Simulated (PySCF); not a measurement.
# CH4ClI: electronic structure in real space, part 2 of 2


PySCF 2.14.0; Gaussian basis, gas phase. The steps go on from the part before.

**4. Excited states (HF/def2-svp)**

Input file input.py:

```python
import numpy as np
from pyscf import gto, scf, dft, tdscf
from pyscf.scf import atom_ks, atom_hf
from scipy.linalg import block_diag

def solve(mol, dm0=None, hcore=None):
    mf = scf.UHF(mol) if mol.spin else scf.RHF(mol)
    mf = mf.density_fit(auxbasis='def2-universal-jkfit')
    mf.conv_tol, mf.max_cycle = 1e-8, 80
    if hcore is not None:
        mf.get_hcore = lambda *args: hcore
    mf.kernel(dm0)
    if not mf.converged:
        mf = mf.newton().run(mf.mo_coeff, mf.mo_occ, max_cycle=30)
    assert mf.converged, 'SCF not converged'
    return mf

mol = gto.M(atom='''
Cl     2.78010     0.00485     0.00038
H      4.06258    -0.05316     0.00795
C     -2.62603     0.00140     0.00277
I     -0.50319    -0.00080    -0.00078
H     -2.96790     0.25332    -0.99278
H     -2.96645    -0.98697     0.28323
H     -2.96446     0.73828     0.71974
''', basis='def2-svp', ecp={'I': 'def2-svp'}, charge=0, spin=0, verbose=4)
mf = solve(mol)
td = mf.TDA()
td.nstates, td.singlet, td.conv_tol = 5, True, 1e-5
td.kernel()
td.analyze()
x, y = np.array([p[0] for p in td.xy]), np.array([p[1] + 0 * p[0] for p in td.xy])
f, mu = td.oscillator_strength(), td.transition_dipole()
nto = [td.get_nto(state=i + 1, verbose=4) for i in range(len(td.e))]
# spherically averaged free atoms, for the promolecule
atm = scf.atom_hf.get_atm_nrhf(mol)
pro = block_diag(*[(atm[a[0]][2] * atm[a[0]][3]) @ atm[a[0]][2].T for a in mol._atom])
np.savez('result.npz', e=td.e, f=f, ok=td.converged, w=[n[0] for n in nto], nto=[n[1] for n in nto], x=x, y=y, c=mf.mo_coeff, occ=mf.mo_occ, eps=mf.mo_energy, pro=pro, mu=mu)
```

Command:

```
> OMP_NUM_THREADS=1 python input.py
```

What it wrote:

```text
[ENV] PYSCF_TMPDIR <dir>
[ENV] PYSCF_MAX_MEMORY 1375
[INPUT] verbose = 4
[INPUT] num. atoms = 7
[INPUT] num. electrons = 52
[INPUT] charge = 0
[INPUT] spin (= nelec alpha-beta = 2S) = 0
[INPUT] symmetry False subgroup None
[INPUT] Mole.unit = angstrom
[INPUT] Symbol           X                Y                Z      unit          X                Y                Z       unit  Magmom
[INPUT]  1 Cl     2.780100000000   0.004850000000   0.000380000000 AA    5.253627598903   0.009165171704   0.000718095927 Bohr   0.0
[INPUT]  2 H      4.062580000000  -0.053160000000   0.007950000000 AA    7.677163559136  -0.100457840782   0.015023322690 Bohr   0.0
[INPUT]  3 C     -2.626030000000   0.001400000000   0.002770000000 AA   -4.962477494892   0.002645616574   0.005234541365 Bohr   0.0
[INPUT]  4 I     -0.503190000000  -0.000800000000  -0.000780000000 AA   -0.950891288620  -0.001511780900  -0.001473986377 Bohr   0.0
[INPUT]  5 H     -2.967900000000   0.253320000000  -0.992780000000 AA   -5.608518165097   0.478705421875  -1.876082301946 Bohr   0.0
[INPUT]  6 H     -2.966450000000  -0.986970000000   0.283230000000 AA   -5.605778062216  -1.865102993162   0.535227130261 Bohr   0.0
[INPUT]  7 H     -2.964460000000   0.738280000000   0.719740000000 AA   -5.602017507228   1.395147003244   1.360111480894 Bohr   0.0

nuclear repulsion = 155.663875559733
number of shells = 36
number of NR pGTOs = 149
number of NR cGTOs = 78
basis = def2-svp
ecp = {'I': 'def2-svp'}

******** <class 'pyscf.df.df_jk.DFRHF'> ********
method = DFRHF
initial guess = minao
damping factor = 0
level_shift factor = 0
DIIS = <class 'pyscf.scf.diis.CDIIS'>
diis_start_cycle = 1
diis_space = 8
diis_damp = 0
SCF conv_tol = 1e-08
SCF conv_tol_grad = None
SCF max_cycles = 80
direct_scf = False
Set gradient conv threshold to 0.0001
Initial guess from minao.
******** <class 'pyscf.df.df.DF'> ********
auxbasis = def2-universal-jkfit
init E= -764.087060711563
  HOMO = -0.716999235516633  LUMO = -0.560274665763096  gap/eV = 4.26469
cycle= 1 E= -795.000889239731  delta_E= -30.9  |g|=  2.3  |ddm|= 7.63
  HOMO = -0.0302061254617492  LUMO = 0.113012788089112  gap/eV = 3.89719
cycle= 2 E= -795.952315542872  delta_E= -0.951  |g|= 1.05  |ddm|= 4.93
  HOMO = -0.330461867396918  LUMO = 0.109241987872579  gap/eV = 11.96495
cycle= 3 E= -796.160300226643  delta_E= -0.208  |g|= 0.119  |ddm|= 1.32
  HOMO = -0.352440338068331  LUMO = 0.101402121001435  gap/eV = 12.34968
cycle= 4 E= -796.164772946043  delta_E= -0.00447  |g|= 0.0492  |ddm|= 0.149
  HOMO = -0.352057956712097  LUMO = 0.108751105181732  gap/eV = 12.53925
cycle= 5 E= -796.165531850679  delta_E= -0.000759  |g|= 0.00931  |ddm|= 0.0547
  HOMO = -0.35281139970881  LUMO = 0.10874820296825  gap/eV = 12.55968
cycle= 6 E= -796.165598799039  delta_E= -6.69e-05  |g|= 0.00186  |ddm|= 0.0213
  HOMO = -0.353140515773825  LUMO = 0.108647596885859  gap/eV = 12.56589
cycle= 7 E= -796.165601731318  delta_E= -2.93e-06  |g|= 0.000398  |ddm|= 0.00554
  HOMO = -0.353182007183513  LUMO = 0.108634093054569  gap/eV = 12.56666
cycle= 8 E= -796.165601870977  delta_E= -1.4e-07  |g|= 9.87e-05  |ddm|= 0.00124
  HOMO = -0.353193733335614  LUMO = 0.108623255907226  gap/eV = 12.56668
cycle= 9 E= -796.165601878328  delta_E= -7.35e-09  |g|= 1.88e-05  |ddm|= 0.000275
  HOMO = -0.353193512273213  LUMO = 0.10862493771716  gap/eV = 12.56672
Extra cycle  E= -796.165601878509  delta_E= -1.81e-10  |g|= 6.66e-06  |ddm|= 3.17e-05
converged SCF energy = -796.165601878509

******** <class 'pyscf.tdscf.rhf.TDA'> for <class 'pyscf.df.df_jk.DFRHF'> ********
nstates = 5 singlet
deg_eia_thresh = 1.000e-03
wfnsym = None
conv_tol = 1e-05
eigh lindep = 1e-12
eigh level_shift = 0
eigh max_cycle = 100

Excitation energies (eV)
[6.01155364 6.01164593 8.54023908 8.5406091  9.63493441]

** Singlet excitation energies and oscillator strengths **
Excited State   1:      6.01155 eV    206.24 nm  f=0.0043
      26 -> 27        0.65148
      26 -> 28        0.14103
      26 -> 29       -0.21932
Excited State   2:      6.01165 eV    206.24 nm  f=0.0043
      25 -> 27       -0.65149
      25 -> 28       -0.14100
      25 -> 29        0.21930
Excited State   3:      8.54024 eV    145.18 nm  f=0.0012
      22 -> 27       -0.48808
      22 -> 28        0.44353
      22 -> 29       -0.14840
Excited State   4:      8.54061 eV    145.17 nm  f=0.0003
      23 -> 27       -0.49602
      23 -> 28        0.44899
      23 -> 29       -0.15007
Excited State   5:      9.63493 eV    128.68 nm  f=1.5530
      22 -> 27       -0.10174
      24 -> 27        0.63659
      24 -> 28        0.18210

** Transition electric dipole moments (AU) **
state          X           Y           Z        Dip. S.      Osc.
  1         0.0003     -0.1400      0.0994      0.0295      0.0043
  2        -0.0006      0.0994      0.1400      0.0295      0.0043
  3        -0.0646     -0.0364      0.0055      0.0055      0.0012
  4        -0.0024     -0.0055     -0.0366      0.0014      0.0003
  5         2.5649     -0.0100     -0.0025      6.5789      1.5530

WARN: ECP detected. Skipping calculation of transition velocity and magnetic dipole moments, which have not yet been implemented.

State 1: 6.01155 eV  NTO largest component 0.993981365056843
    occ-NTO: 0.999160 (MO #26)
    vir-NTO: 0.924670 (MO #27) + -0.311576 (MO #29)
State 2: 6.01165 eV  NTO largest component 0.9939811253531989
    occ-NTO: 0.999160 (MO #25)
    vir-NTO: 0.924678 (MO #27) + -0.311555 (MO #29)
State 3: 8.54024 eV  NTO largest component 0.9897760028855261
    occ-NTO: 0.975784 (MO #22)
    vir-NTO: 0.703872 (MO #27) + -0.653167 (MO #28)
State 4: 8.54061 eV  NTO largest component 0.98995384265262
    occ-NTO: 0.989576 (MO #23)
    vir-NTO: 0.703589 (MO #27) + -0.653414 (MO #28)
State 5: 9.63493 eV  NTO largest component 0.9162851014663979
    occ-NTO: 0.986875 (MO #24)
    vir-NTO: 0.953031 (MO #27)
Spherically averaged atomic HF for {'H', 'I', 'C', 'Cl'}

******** <class 'pyscf.scf.atom_hf.AtomSphAverageRHF'> ********
method = AtomSphAverageRHF
initial guess = minao
damping factor = 0
level_shift factor = 0
DIIS = <class 'pyscf.scf.diis.CDIIS'>
diis_start_cycle = 1
diis_space = 8
diis_damp = 0
SCF conv_tol = 1e-09
SCF conv_tol_grad = None
SCF max_cycles = 50
direct_scf = True
direct_scf_tol = 1e-13
atom = Cl
Set gradient conv threshold to 3.16228e-05
init E= -459.076232193589
cycle= 1 E= -459.117036390558  delta_E= -0.0408  |g|=    0  |ddm|= 0.0448
cycle= 2 E= -459.117046106835  delta_E= -9.72e-06  |g|=    0  |ddm|= 0.0126
cycle= 3 E= -459.11704652559  delta_E= -4.19e-07  |g|=    0  |ddm|= 0.00136
cycle= 4 E= -459.117046534463  delta_E= -8.87e-09  |g|=    0  |ddm|= 0.000457
cycle= 5 E= -459.117046534584  delta_E= -1.21e-10  |g|=    0  |ddm|= 5.89e-05
Extra cycle  E= -459.117046534584  delta_E= 3.41e-13  |g|=    0  |ddm|= 2.11e-07
Atomic HF for atom  Cl  converged. SCF energy = -459.117046534584

******** 1 electron system ********
Atomic HF for atom  H  converged. SCF energy = -0.499278405714347

******** <class 'pyscf.scf.atom_hf.AtomSphAverageRHF'> ********
method = AtomSphAverageRHF
initial guess = minao
damping factor = 0
level_shift factor = 0
DIIS = <class 'pyscf.scf.diis.CDIIS'>
diis_start_cycle = 1
diis_space = 8
diis_damp = 0
SCF conv_tol = 1e-09
SCF conv_tol_grad = None
SCF max_cycles = 50
direct_scf = True
direct_scf_tol = 1e-13
atom = C
Set gradient conv threshold to 3.16228e-05
init E= -37.2333149440104
cycle= 1 E= -37.2800860473189  delta_E= -0.0468  |g|=    0  |ddm|= 0.442
cycle= 2 E= -37.2840519877499  delta_E= -0.00397  |g|=    0  |ddm|= 0.177
cycle= 3 E= -37.2844600537633  delta_E= -0.000408  |g|=    0  |ddm|= 0.0341
cycle= 4 E= -37.284463210207  delta_E= -3.16e-06  |g|=    0  |ddm|= 0.00702
cycle= 5 E= -37.2844632104836  delta_E= -2.77e-10  |g|=    0  |ddm|= 4.49e-05
Extra cycle  E= -37.2844632104851  delta_E= -1.41e-12  |g|=    0  |ddm|= 4.1e-06
Atomic HF for atom  C  converged. SCF energy = -37.2844632104851

******** <class 'pyscf.scf.atom_hf.AtomSphAverageRHF'> ********
method = AtomSphAverageRHF
initial guess = minao
damping factor = 0
level_shift factor = 0
DIIS = <class 'pyscf.scf.diis.CDIIS'>
diis_start_cycle = 1
diis_space = 8
diis_damp = 0
SCF conv_tol = 1e-09
SCF conv_tol_grad = None
SCF max_cycles = 50
direct_scf = True
direct_scf_tol = 1e-13
atom = I
Set gradient conv threshold to 3.16228e-05
init E= -264.636557067808
cycle= 1 E= -295.856582700366  delta_E= -31.2  |g|=    0  |ddm|= 7.13
cycle= 2 E= -296.456534784314  delta_E= -0.6  |g|=    0  |ddm|= 3.62
cycle= 3 E= -296.50085547937  delta_E= -0.0443  |g|=    0  |ddm|= 0.575
cycle= 4 E= -296.50092027826  delta_E= -6.48e-05  |g|=    0  |ddm|= 0.0452
cycle= 5 E= -296.500922042523  delta_E= -1.76e-06  |g|=    0  |ddm|= 0.00754
cycle= 6 E= -296.500922061485  delta_E= -1.9e-08  |g|=    0  |ddm|= 0.000817
cycle= 7 E= -296.500922061649  delta_E= -1.63e-10  |g|=    0  |ddm|= 8.76e-05
Extra cycle  E= -296.500922061649  delta_E= -1.71e-13  |g|=    0  |ddm|= 1.3e-06
Atomic HF for atom  I  converged. SCF energy = -296.500922061649
```

It took 21 s on 1 thread of Arm Neoverse V1, shared host; peak memory 0.28 GiB.

**5. Analysis of result.npz**

CIS singlet states:

```csv
state,energy (eV),f,leading pair's weight
S1,6.01,0.004,0.99
S2,6.01,0.004,0.99
S3,8.54,0.001,0.99
S4,8.54,0.000,0.99
S5,9.63,1.553,0.92
```

**6. What came out**

This closing draws on all 2 parts.

| quantity | value |
| --- | --- |
| interaction energy, counterpoise (B3LYP/def2-svpd) | +2.7 kcal/mol |
| lowest singlet excitation (HF/def2-svp) | 6.01 eV |

What this shows: The counterpoise-corrected interaction energy of the frozen fragments is +2.7 kcal/mol without dispersion correction and +1.0 kcal/mol with D3(BJ). The pair geometry is semi-empirical, not a minimum at this level. All values hold at the given geometry, in the gas phase.
